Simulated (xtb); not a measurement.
# CH4MgOS (SMILES C[O][Mg][SH]) at GFN-FF

What is the energy change on altering one bond length of CH4MgOS at GFN-FF? 

Program for the calculation: xtb 6.7.1.

17 further runs of the same task are left out: 17 set aside as unsound or not needed.

**1. Starting point**

CH4MgOS has 8 atoms, charge 0, and is taken as a singlet. SMILES: `C[O][Mg][SH]`. The shape is that of a PBE0-D4/def2-TZVP optimisation.

Bond lengths: C1–O2 1.377 Å, O2–Mg3 1.755 Å, Mg3–S4 2.283 Å, C1–H5 1.099 Å, C1–H6 1.099 Å, C1–H7 1.099 Å, S4–H8 1.345 Å. Angles: C1–O2–Mg3 180.0°, O2–Mg3–S4 179.4°, O2–C1–H5 111.7°, O2–C1–H6 111.7°, O2–C1–H7 111.7°, Mg3–S4–H8 92.6°, H5–C1–H6 107.2°, H5–C1–H7 107.1°, H6–C1–H7 107.1°.

**2. Energy and forces at GFN-FF**

The input, input.xyz:

```xyz
8

C      0.86490000     1.55450000     0.08020000
O      0.31060000     0.29920000    -0.03320000
Mg    -0.39490000    -1.30080000    -0.17740000
S     -1.29160000    -3.39150000    -0.37410000
H      0.28860000     2.30540000    -0.47890000
H      0.90390000     1.88880000     1.12670000
H      1.89340000     1.58110000    -0.30710000
H     -2.48260000    -2.99390000     0.10790000
```

The run is started by

```bash
$ xtb input.xyz --grad --gfnff --parallel 1 | tee out.txt
```

The log of the run (excerpt; [...] marks lines left out):

```text
* xtb version 6.7.1
[...]
         ::                     SUMMARY                     ::
         :::::::::::::::::::::::::::::::::::::::::::::::::::::
         :: total energy              -0.857424433763 Eh    ::
         :: gradient norm              0.039103625448 Eh/a0 ::
         ::.................................................::
         :: bond energy               -0.840643094748 Eh    ::
         :: angle energy               0.000703300369 Eh    ::
         :: torsion energy             0.000000000000 Eh    ::
         :: repulsion energy           0.033022555778 Eh    ::
         :: electrostat energy        -0.048100563926 Eh    ::
         :: dispersion energy         -0.002599782887 Eh    ::
         :: HB energy                 -0.000000000000 Eh    ::
         :: XB energy                  0.000000000000 Eh    ::
         :: bonded atm energy          0.000193151651 Eh    ::
         :: external energy            0.000000000000 Eh    ::
         :: add. restraining           0.000000000000 Eh    ::
         :: total charge              -0.000000000000 e     ::
[...]
molecular dipole:
                 x           y           z       tot (Debye)
 q only:       -0.018       0.521       0.128       1.364
           -------------------------------------------------
          | TOTAL ENERGY               -0.857424433763 Eh   |
          | GRADIENT NORM               0.039103625448 Eh/α |
           -------------------------------------------------
########################################################################
[WARNING] Runtime exception occurred
-1- gfnff_setup: Could not read topology file.
########################################################################
[...]
```

Standard error:

```text
normal termination of xtb
```

Wall time 0.026 s (1 thread of Intel Xeon Platinum 8559C (Emerald Rapids), shared host).

**3. The distorted shape at the same level**

The input, mol.coord:

```
$coord
      1.623367337634      2.842809495581     -0.145112069110  c
      0.575892146754      0.470636291338     -0.359407011643  o
     -0.757309634170     -2.552925508063     -0.631905518814  mg
     -2.451827050122     -6.503775916818     -1.003614647528  s
      0.534318172012      4.261804842562     -1.201657945388  h
      1.708123444049      3.569314704193      2.129154424616  h
      3.566950656811      2.893076210496     -0.877002997178  h
     -4.702490864551     -5.752420809667     -0.092766655458  h
$end
```

The run is started by

```bash
$ xtb mol.coord -c 0 --gff --grad -P 1 > run.log 2> xtb.err
```

The log of the run (excerpt; [...] marks lines left out):

```text
* xtb version 6.7.1
[...]
         ::                     SUMMARY                     ::
         :::::::::::::::::::::::::::::::::::::::::::::::::::::
         :: total energy              -0.842974979635 Eh    ::
         :: gradient norm              0.126953374194 Eh/a0 ::
         ::.................................................::
         :: bond energy               -0.821093636492 Eh    ::
         :: angle energy               0.000632583548 Eh    ::
         :: torsion energy             0.000000000000 Eh    ::
         :: repulsion energy           0.027966548234 Eh    ::
         :: electrostat energy        -0.048060086038 Eh    ::
         :: dispersion energy         -0.002609484658 Eh    ::
         :: HB energy                 -0.000000000000 Eh    ::
         :: XB energy                  0.000000000000 Eh    ::
         :: bonded atm energy          0.000189095771 Eh    ::
         :: external energy            0.000000000000 Eh    ::
         :: add. restraining           0.000000000000 Eh    ::
         :: total charge              -0.000000000000 e     ::
[...]
molecular dipole:
                 x           y           z       tot (Debye)
 q only:       -0.013       0.535       0.143       1.408
           -------------------------------------------------
          | TOTAL ENERGY               -0.842974979635 Eh   |
          | GRADIENT NORM               0.126953374194 Eh/α |
           -------------------------------------------------
########################################################################
[WARNING] Runtime exception occurred
-1- gfnff_setup: Could not read topology file.
########################################################################
[...]
```

Standard error:

```text
normal termination of xtb
```

Wall time 0.027 s (1 thread of Intel Xeon Platinum 8559C (Emerald Rapids), shared host).

**4. Results**

At GFN-FF:

| quantity | value |
| --- | --- |
| first shape: steric energy (arbitrary zero) | -0.85742 Eh |
| first shape: dipole moment (from atomic charges) | 1.36 D |
| first shape: dispersion energy | -6.83 kJ/mol |
| first shape: largest force on an atom | 1.375 eV/Å |
| distorted shape: steric energy (arbitrary zero) | -0.84297 Eh |
| distorted shape: dipole moment (from atomic charges) | 1.41 D |
| distorted shape: dispersion energy | -6.85 kJ/mol |
| distorted shape: largest force on an atom | 4.442 eV/Å |
| energy change with the C1–H6 bond stretched from 1.099 to 1.264 Å | 0.393 eV |

**Reading.** With the C1–H6 bond stretched from 1.099 to 1.264 Å the energy rises by 0.39 eV (9.1 kcal/mol). The first shape isn't relaxed at this level, so the change isn't measured from a minimum. The largest force (first shape) is 1.38 eV/Å: the shape isn't a stationary point for this species at this level.
